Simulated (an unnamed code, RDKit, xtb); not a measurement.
# Solving C2H6FSi, step by step, part 2 of 2

Given the formula C2H6FSi (odd number of electrons) and nothing else, which arrangement of the atoms is the most stable in the gas at 298.15 K, and what are its properties?

xtb, the unnamed code and PySCF; isolated molecules.

### Step 10. c506a at MP2/def2-TZVPP

input.yaml reads:

```yaml
crystal:
  periodic: [false, false, false]
  atoms:
    - symbol: C
      position_ang: [-0.600652, 1.453195, 1.960621]
    - symbol: C
      position_ang: [-0.410578, -1.276631, 0.462826]
    - symbol: F
      position_ang: [-0.803779, 1.214645, -0.878978]
    - symbol: Si
      position_ang: [-1.218989, 0.433211, 0.492539]
    - symbol: H
      position_ang: [-1.048913, 2.451705, 1.977865]
    - symbol: H
      position_ang: [0.490701, 1.570678, 1.916625]
    - symbol: H
      position_ang: [-0.853441, 0.951045, 2.901761]
    - symbol: H
      position_ang: [-0.747681, -1.869442, -0.393446]
    - symbol: H
      position_ang: [-0.660366, -1.827742, 1.376984]
    - symbol: H
      position_ang: [0.682656, -1.185737, 0.404726]
basis:
  gaussian: {orbitals: def2-TZVPP}
magnetization: {spin_polarized: true, initial_magnetization: 1}
correlation: {method: mp2, frozen_orbitals: {H: 0, Si: 5, F: 1, C: 1}}
```

The run is started by

```sh
dft run input.yaml --threads 1 --pin off --max-ram 2610MiB --events-out events.jsonl --progress --plain --runs-dir runs
```

What it wrote:

```text
Warning: RAYON_NUM_THREADS=1 ignored (pool sized by the plan → 1); use --threads N
Functional definition: HF
  name "HF"
  exchange = exact_x
  correlation = 0
1274 factors; integrals over basis functions are off by at most 1.3e-3 eV
mean field evaluation 1: about -12723.7678 eV, gradient 2.8e1 eV
mean field evaluation 2: about -12723.7722 eV, gradient 2.8e1 eV
mean field evaluation 4: about -12727.6361 eV, gradient 3.1e0 eV
mean field evaluation 8: about -12727.7404 eV, gradient 1.5e-1 eV
mean field -12727.74089380 eV, -467.7358506747 hartree, gradient 2.5e-6 eV, S^2 0.753029; 0 other end points of the search recorded, 0 dependent functions left out
8 core orbitals not correlated: weight in the atoms' cores, before any rotation towards them, 1.000 or more for the frozen orbitals, at most 0.000 for the correlated occupied ones
reference -12727.74089380 eV, -467.7358506747 hartree; 13, 12 occupied and 198, 199 virtual orbitals, 1274 factors
second order -19.23529897 eV of doubles, -0.00000000 eV of singles
Total energy: -12746.97619278 eV, -468.4427348738 hartree
```

Wall time 12 s (1 thread of Intel Xeon Platinum 8259CL at 2.50GHz (Skylake/Cascade Lake), shared host); peak memory 0.47 GiB.

### Step 11. c452a at CCSD(T)/def2-SVP

input.yaml reads:

```yaml
crystal:
  periodic: [false, false, false]
  atoms:
    - {symbol: C, position_ang: [-0.661149, -1.882520, -0.939223]}
    - {symbol: C, position_ang: [-1.103433, 0.414130, -2.936485]}
    - {symbol: F, position_ang: [-1.133227, 0.808329, -0.124646]}
    - {symbol: Si, position_ang: [-1.544984, -0.286652, -1.255479]}
    - {symbol: H, position_ang: [-1.056079, -2.659800, -0.287094]}
    - {symbol: H, position_ang: [0.320608, -2.106745, -1.354461]}
    - {symbol: H, position_ang: [-3.011398, -0.502534, -1.122121]}
    - {symbol: H, position_ang: [-0.020520, 0.553185, -3.036435]}
    - {symbol: H, position_ang: [-1.582122, 1.386119, -3.100671]}
    - {symbol: H, position_ang: [-1.430664, -0.261033, -3.736500]}
basis:
  gaussian: {orbitals: def2-SVP}
magnetization: {spin_polarized: true, initial_magnetization: 1}
correlation: {method: ccsd_t, frozen_orbitals: {H: 0, Si: 5, F: 1, C: 1}}
scf: {omitted_lower_state_checks: [cluster_reference]}
```

The run is started by

```sh
dft run input.yaml --threads 1 --pin off --max-ram 2610MiB --events-out events.jsonl --progress --plain --runs-dir runs
```

What it wrote (excerpt; [...] marks lines left out):

```text
Warning: RAYON_NUM_THREADS=1 ignored (pool sized by the plan → 1); use --threads N
Functional definition: HF
  name "HF"
[...]
898 factors; integrals over basis functions are off by at most 1.3e-3 eV
[...]
mean field -12718.82991242 eV, -467.4083781488 hartree, gradient 2.9e-6 eV, S^2 0.759397; 0 other end points of the search recorded, 0 dependent functions left out
8 core orbitals not correlated: weight in the atoms' cores, before any rotation towards them, 1.000 or more for the frozen orbitals, at most 0.000 for the correlated occupied ones
reference -12718.82991242 eV, -467.4083781488 hartree; 13, 12 occupied and 69, 70 virtual orbitals, 898 factors
second order -14.69324814 eV of doubles, -0.00000000 eV of singles
cycle   1  -15.53409022 eV  change   -8.4e-1 eV  update   8.4e-2
[...]
cycle   9  -16.00415982 eV  change   -1.5e-5 eV  update   2.9e-5
perturbative correction -0.34563926 eV, -0.0127020083 hartree
Total energy: -12735.17971149 eV, -468.0092221825 hartree
Checks for a lower state left out: cluster_reference
```

Run time: 25 s. Hardware: 1 thread of Intel Xeon Platinum 8259CL at 2.50GHz (Skylake/Cascade Lake), shared host; peak memory 0.65 GiB.

### Step 12. The ranking

Energies in kcal/mol from c506a; G adds the thermal terms to the CCSD(T)/def2-SVP + MP2/def2-TZVPP - MP2/def2-SVP energy. The columns left of the relaxed level are at the tight-binding geometries.

```
label          SMILES     spin  GFN2-xTB  HF/STO-3G  r2SCAN-D4/def2-SVP  B3LYP/6-31G*  HF/def2-SVP  MP2/def2-SVP  CCSD(T)/def2-SVP + MP2/def2-TZVPP - MP2/def2-SVP     G  share at equilibrium     T1
c506a       C[Si](C)F  doublet       0.0        0.0                 0.0           0.0          0.0           0.0                                               0.0   0.0               100.0 %  0.011
c452a  [CH2][SiH](C)F  doublet      11.1        4.8                 9.5           9.0          1.0          10.3                                               8.2   4.9               < 0.1 %  0.010
c434a        CC[SiH]F  doublet      -4.2       13.9                14.2          12.8         11.7          11.4                                              13.2  12.9               < 0.1 %  0.012
```

Lowest found: c506a, `C[Si](C)F`, a doublet of point group Cs. Bond lengths: C1–Si4 1.892 Å, C2–Si4 1.892 Å, F3–Si4 1.632 Å, C1–H5 1.095 Å, C1–H6 1.099 Å, C1–H7 1.096 Å, C2–H8 1.095 Å, C2–H9 1.096 Å, C2–H10 1.099 Å. Some angles: C1–Si4–C2 111.1°, C1–Si4–F3 108.1°, C2–Si4–F3 108.1°, Si4–C1–H5 111.7°, Si4–C1–H6 110.6°, Si4–C1–H7 110.1°, Si4–C2–H8 111.7°, Si4–C2–H9 110.1°, Si4–C2–H10 110.6°, H5–C1–H6 108.1°.

```xyz
10

C    -0.6007    1.4532    1.9606
C    -0.4106   -1.2766    0.4628
F    -0.8038    1.2146   -0.8790
Si   -1.2190    0.4332    0.4925
H    -1.0489    2.4517    1.9779
H     0.4907    1.5707    1.9166
H    -0.8534    0.9510    2.9018
H    -0.7477   -1.8694   -0.3934
H    -0.6604   -1.8277    1.3770
H     0.6827   -1.1857    0.4047
```

### Step 13. Density, orbitals and dipole (PBE0/def2-TZVPD)

input.yaml reads:

```yaml
crystal:
  periodic: [false, false, false]
  atoms:
    - {symbol: C, position_ang: [-0.600652, 1.453195, 1.960621]}
    - {symbol: C, position_ang: [-0.410578, -1.276631, 0.462826]}
    - {symbol: F, position_ang: [-0.803779, 1.214645, -0.878978]}
    - {symbol: Si, position_ang: [-1.218989, 0.433211, 0.492539]}
    - {symbol: H, position_ang: [-1.048913, 2.451705, 1.977865]}
    - {symbol: H, position_ang: [0.490701, 1.570678, 1.916625]}
    - {symbol: H, position_ang: [-0.853441, 0.951045, 2.901761]}
    - {symbol: H, position_ang: [-0.747681, -1.869442, -0.393446]}
    - {symbol: H, position_ang: [-0.660366, -1.827742, 1.376984]}
    - {symbol: H, position_ang: [0.682656, -1.185737, 0.404726]}
basis:
  gaussian: {orbitals: def2-TZVPD}
magnetization: {spin_polarized: true, initial_magnetization: 1}
hamiltonian: {xc: {name: PBE0}}
output: {forces: true, orbitals: {seedname: orbitals}}
```

The run is started by

```sh
dft run input.yaml --threads 1 --pin off --max-ram 2610MiB --events-out events.jsonl --progress --plain --runs-dir runs
```

What it wrote (excerpt; [...] marks lines left out):

```text
Warning: RAYON_NUM_THREADS=1 ignored (pool sized by the plan → 1); use --threads N
Functional definition: PBE0
  name "PBE0"
[...]
1147 factors; their error is unknown
[...]
mean field -12761.14651587 eV, -468.9634846423 hartree, gradient 5.9e-5 eV, S^2 0.751610; 0 other end points of the search recorded, 0 dependent functions left out
[...]
reference -12761.14655962 eV, -468.9634862504 hartree; 21, 20 occupied and 190, 191 virtual orbitals, 1147 factors
Total energy: -12761.14655962 eV, -468.9634862504 hartree
Atom 0 at    -0.600652     1.453195     1.960621 Å, force    -0.079734    -0.053481    -0.176883 eV/Å
Atom 1 at    -0.410578    -1.276631     0.462826 Å, force    -0.095082     0.168518    -0.055152 eV/Å
Atom 2 at    -0.803779     1.214645    -0.878978 Å, force    -0.104978    -0.262568     0.465225 eV/Å
Atom 3 at    -1.218989     0.433211     0.492539 Å, force     0.461688     0.061961    -0.054291 eV/Å
Atom 4 at    -1.048913     2.451705     1.977865 Å, force     0.019556    -0.104623    -0.027646 eV/Å
Atom 5 at     0.490701     1.570678     1.916625 Å, force    -0.109193    -0.045629    -0.037647 eV/Å
Atom 6 at    -0.853441     0.951045     2.901761 Å, force     0.010386     0.025619    -0.116031 eV/Å
Atom 7 at    -0.747681    -1.869442    -0.393446 Å, force     0.006629     0.080922     0.074279 eV/Å
Atom 8 at    -0.660366    -1.827742     1.376984 Å, force     0.006309     0.085055    -0.083456 eV/Å
Atom 9 at     0.682656    -1.185737     0.404726 Å, force    -0.115582     0.044227     0.011602 eV/Å
Dipole moment:     0.087764    -0.185714     0.349612 e Å
```

It took 15 s on 1 thread of Intel Xeon Platinum 8259CL at 2.50GHz (Skylake/Cascade Lake), shared host; peak memory 0.55 GiB.

### Step 14. Frequencies after a tight-binding relaxation (GFN2-xTB)

start.xyz reads:

```xyz
10
c506a
C     -0.600652     1.453195     1.960621
C     -0.410578    -1.276631     0.462826
F     -0.803779     1.214645    -0.878978
Si    -1.218989     0.433211     0.492539
H     -1.048913     2.451705     1.977865
H      0.490701     1.570678     1.916625
H     -0.853441     0.951045     2.901761
H     -0.747681    -1.869442    -0.393446
H     -0.660366    -1.827742     1.376984
H      0.682656    -1.185737     0.404726
```

The run is started by

```sh
xtb start.xyz --gfn 2 --ohess tight --uhf 1
```

What it wrote (excerpt; [...] marks lines left out):

```text
* xtb version 6.7.1
[...]
          :  # basis functions                  28          :
[...]
          :  # electrons                        25          :
[...]
          :  Hamiltonian                  GFN2-xTB          :
[...]
          :  net charge                          0          :
          :  unpaired electrons                  1          :
[...]
   *** convergence criteria satisfied after 11 iterations ***
[...]
   *** GEOMETRY OPTIMIZATION CONVERGED AFTER 7 ITERATIONS ***
[...]
   *** convergence criteria satisfied after 3 iterations ***
[...]
         ::                     SUMMARY                     ::
         :::::::::::::::::::::::::::::::::::::::::::::::::::::
         :: total energy             -13.788053750328 Eh    ::
         :: gradient norm              0.000066420241 Eh/a0 ::
         :: HOMO-LUMO gap              3.772982397861 eV    ::
         ::.................................................::
         :: SCC energy               -13.925128580832 Eh    ::
         :: -> isotropic ES            0.024318009937 Eh    ::
         :: -> anisotropic ES          0.001009379129 Eh    ::
         :: -> anisotropic XC          0.004068530040 Eh    ::
         :: -> dispersion             -0.004743458337 Eh    ::
         :: repulsion energy           0.137074830504 Eh    ::
         :: add. restraining           0.000000000000 Eh    ::
         :: total charge              -0.000000000000 e     ::
         :::::::::::::::::::::::::::::::::::::::::::::::::::::
[...]
        13        1.0000           -0.2938533              -7.9962 (HOMO)
        14                         -0.1551988              -4.2232 (LUMO)
[...]
molecular dipole:
                 x           y           z       tot (Debye)
 q only:       -0.440      -0.324       0.535
   full:        0.080      -0.389       0.720       2.090
molecular quadrupole (traceless):
[...]
          | TOTAL ENERGY              -13.788053750330 Eh   |
          | TOTAL ENTHALPY            -13.705024057697 Eh   |
          | TOTAL FREE ENERGY         -13.742762476094 Eh   |
          | GRADIENT NORM               0.000066447771 Eh/α |
[...]
```

### Step 15. The cation at the same geometry (PBE0/def2-TZVPD)

Changes to input.yaml since step 13:

```diff
@@ -15,4 +15,3 @@
   gaussian: {orbitals: def2-TZVPD}
-magnetization: {spin_polarized: true, initial_magnetization: 1}
 hamiltonian: {xc: {name: PBE0}}
-output: {forces: true, orbitals: {seedname: orbitals}}
+total_charge: 1
```

The run is started by

```sh
dft run input.yaml --threads 1 --pin off --max-ram 2610MiB --events-out events.jsonl --progress --plain --runs-dir runs
```

What it wrote:

```text
Warning: RAYON_NUM_THREADS=1 ignored (pool sized by the plan → 1); use --threads N
Functional definition: PBE0
  name "PBE0"
  parameter a = 0.25
  parameter kappa = 0.804
  parameter beta = 0.06672455060314922
  exchange = (1 - a)*pbe_x(kappa = kappa, mu = beta*pi^2/3) + a*exact_x
  correlation = pbe_c(beta = beta)
1147 factors; their error is unknown
mean field evaluation 1: about -12735.1893 eV, gradient 9.7e1 eV
mean field evaluation 2: about -12710.9270 eV, gradient 1.5e2 eV
mean field evaluation 4: about -12752.9428 eV, gradient 8.5e0 eV
mean field evaluation 8: about -12753.0937 eV, gradient 3.9e-1 eV
mean field -12753.09395661 eV, -468.6675585478 hartree, gradient 7.5e-5 eV, S^2 0.000000; 0 other end points of the search recorded, 0 dependent functions left out
reference -12753.09399277 eV, -468.6675598767 hartree; 20, 20 occupied and 191, 191 virtual orbitals, 1147 factors
Total energy: -12753.09399277 eV, -468.6675598767 hartree
```

It took 7.2 s on 1 thread of Intel Xeon Platinum 8259CL at 2.50GHz (Skylake/Cascade Lake), shared host; peak memory 0.48 GiB.

Difference from the parent: 8.05 eV. Only this spin of the product was run; a higher spin can lie lower.

### Step 16. The anion at the same geometry (PBE0/def2-TZVPD)

input.yaml reads:

```yaml
basis:
  gaussian:
    orbitals: def2-TZVPD
crystal:
  periodic: [false, false, false]
  atoms:
    - symbol: C
      position_ang: [-0.600652, 1.453195, 1.960621]
    - symbol: C
      position_ang: [-0.410578, -1.276631, 0.462826]
    - symbol: F
      position_ang: [-0.803779, 1.214645, -0.878978]
    - symbol: Si
      position_ang: [-1.218989, 0.433211, 0.492539]
    - symbol: H
      position_ang: [-1.048913, 2.451705, 1.977865]
    - symbol: H
      position_ang: [0.490701, 1.570678, 1.916625]
    - symbol: H
      position_ang: [-0.853441, 0.951045, 2.901761]
    - symbol: H
      position_ang: [-0.747681, -1.869442, -0.393446]
    - symbol: H
      position_ang: [-0.660366, -1.827742, 1.376984]
    - symbol: H
      position_ang: [0.682656, -1.185737, 0.404726]
total_charge: -1
hamiltonian:
  xc: {name: PBE0}
scf:
  lower_state_search: off
```

The run is started by

```sh
dft run input.yaml --threads 1 --pin off --max-ram 2610MiB --events-out events.jsonl --progress --plain --runs-dir runs
```

What it wrote (excerpt; [...] marks lines left out):

```text
Warning: RAYON_NUM_THREADS=1 ignored (pool sized by the plan → 1); use --threads N
Functional definition: PBE0
  name "PBE0"
[...]
1147 factors; their error is unknown
[...]
mean field -12761.52288219 eV, -468.9773158497 hartree, gradient 3.1e-6 eV, S^2 0.000000; 0 other end points of the search recorded, 0 dependent functions left out
reference -12761.52292016 eV, -468.9773172451 hartree; 21, 21 occupied and 190, 190 virtual orbitals, 1147 factors
Total energy: -12761.52292016 eV, -468.9773172451 hartree
Checks for a lower state left out: stability, starts, cluster_reference, orbital_swaps, neighbouring_geometries, increment
```

Wall time 5.7 s (1 thread of Intel Xeon Platinum 8259CL at 2.50GHz (Skylake/Cascade Lake), shared host); peak memory 0.48 GiB.

Parent less the species with the added electron: 0.38 eV.

### Step 17. The quartet at the same geometry (PBE0/def2-TZVPD)

input.yaml reads:

```yaml
crystal:
  periodic: [false, false, false]
  atoms:
    - {symbol: C, position_ang: [-0.600652, 1.453195, 1.960621]}
    - {symbol: C, position_ang: [-0.410578, -1.276631, 0.462826]}
    - {symbol: F, position_ang: [-0.803779, 1.214645, -0.878978]}
    - {symbol: Si, position_ang: [-1.218989, 0.433211, 0.492539]}
    - {symbol: H, position_ang: [-1.048913, 2.451705, 1.977865]}
    - {symbol: H, position_ang: [0.490701, 1.570678, 1.916625]}
    - {symbol: H, position_ang: [-0.853441, 0.951045, 2.901761]}
    - {symbol: H, position_ang: [-0.747681, -1.869442, -0.393446]}
    - {symbol: H, position_ang: [-0.660366, -1.827742, 1.376984]}
    - {symbol: H, position_ang: [0.682656, -1.185737, 0.404726]}
basis:
  gaussian: {orbitals: def2-TZVPD}
magnetization: {spin_polarized: true, initial_magnetization: 3}
hamiltonian: {xc: pbe0}
```

The run is started by

```sh
dft run input.yaml --threads 1 --pin off --max-ram 2610MiB --events-out events.jsonl --progress --plain --runs-dir runs
```

What it wrote:

```text
Warning: RAYON_NUM_THREADS=1 ignored (pool sized by the plan → 1); use --threads N
Functional definition: PBE0
  name "PBE0"
  parameter a = 0.25
  parameter kappa = 0.804
  parameter beta = 0.06672455060314922
  exchange = (1 - a)*pbe_x(kappa = kappa, mu = beta*pi^2/3) + a*exact_x
  correlation = pbe_c(beta = beta)
1147 factors; their error is unknown
mean field evaluation 1: about -12745.1364 eV, gradient 4.1e1 eV
mean field evaluation 2: about -12742.6833 eV, gradient 4.5e1 eV
mean field evaluation 4: about -12753.3366 eV, gradient 5.2e0 eV
mean field evaluation 8: about -12753.4501 eV, gradient 2.4e-1 eV
mean field evaluation 16: about -12753.4742 eV, gradient 6.9e-2 eV
mean field evaluation 32: about -12753.4779 eV, gradient 9.4e-4 eV
mean field evaluation 64: about -12753.4715 eV, gradient 1.4e-1 eV
mean field -12753.47791171 eV, -468.6816686376 hartree, gradient 6.4e-6 eV, S^2 3.755409; 6 other end points of the search recorded, 0 dependent functions left out
reference -12753.47796240 eV, -468.6816705004 hartree; 22, 19 occupied and 189, 192 virtual orbitals, 1147 factors
Total energy: -12753.47796240 eV, -468.6816705004 hartree
```

It took 91 s on 1 thread of Intel Xeon Platinum 8259CL at 2.50GHz (Skylake/Cascade Lake), shared host; peak memory 0.77 GiB.

It lies 7.67 eV above the doublet.

### Step 18. Summary of results

What follows sums up all 2 parts.

| quantity | value |
| --- | --- |
| lowest structure found | C[Si](C)F, doublet, Cs |
| next finalist | [CH2][SiH](C)F, doublet, 4.9 kcal/mol higher in G |
| share at equilibrium, among the finalists | 100.0 % |
| funnel | 34 starts, 19 minima at GFN2-xTB, 10 screening runs, 5 relaxed, 3 ranked |
| harmonic wavenumbers, lowest and highest (B3LYP/6-31G*) | 134 and 3135 cm⁻¹ |
| rotational constants, same geometry | 0.2072, 0.1858, 0.1107 cm⁻¹ |
| dipole moment (PBE0/def2-TZVPD) | 1.95 D |
| HOMO energy (highest over α and β) (PBE0/def2-TZVPD) | -5.84 eV |
| LUMO energy (lowest over α and β) (PBE0/def2-TZVPD) | -1.96 eV |
| vertical ionisation energy (to the singlet cation) | 8.05 eV |
| vertical electron affinity | 0.38 eV |
| vertical quartet less doublet | +7.67 eV |

What this shows: The lowest structure found is `C[Si](C)F`. The margin of 4.9 kcal/mol over the next finalist is beyond the usual error of the last level; it says nothing of structures that weren't ranked. HF/STO-3G, r2SCAN-D4/def2-SVP, B3LYP/6-31G*, HF/def2-SVP and MP2/def2-SVP already put its bonding pattern lowest among the structures in one piece; GFN2-xTB favours the doublet CC[SiH]F. Lowest found is not proven lowest: the search is finite, and each finalist counts with one conformer. Patterns outside the rules of the enumeration were met only by chance.
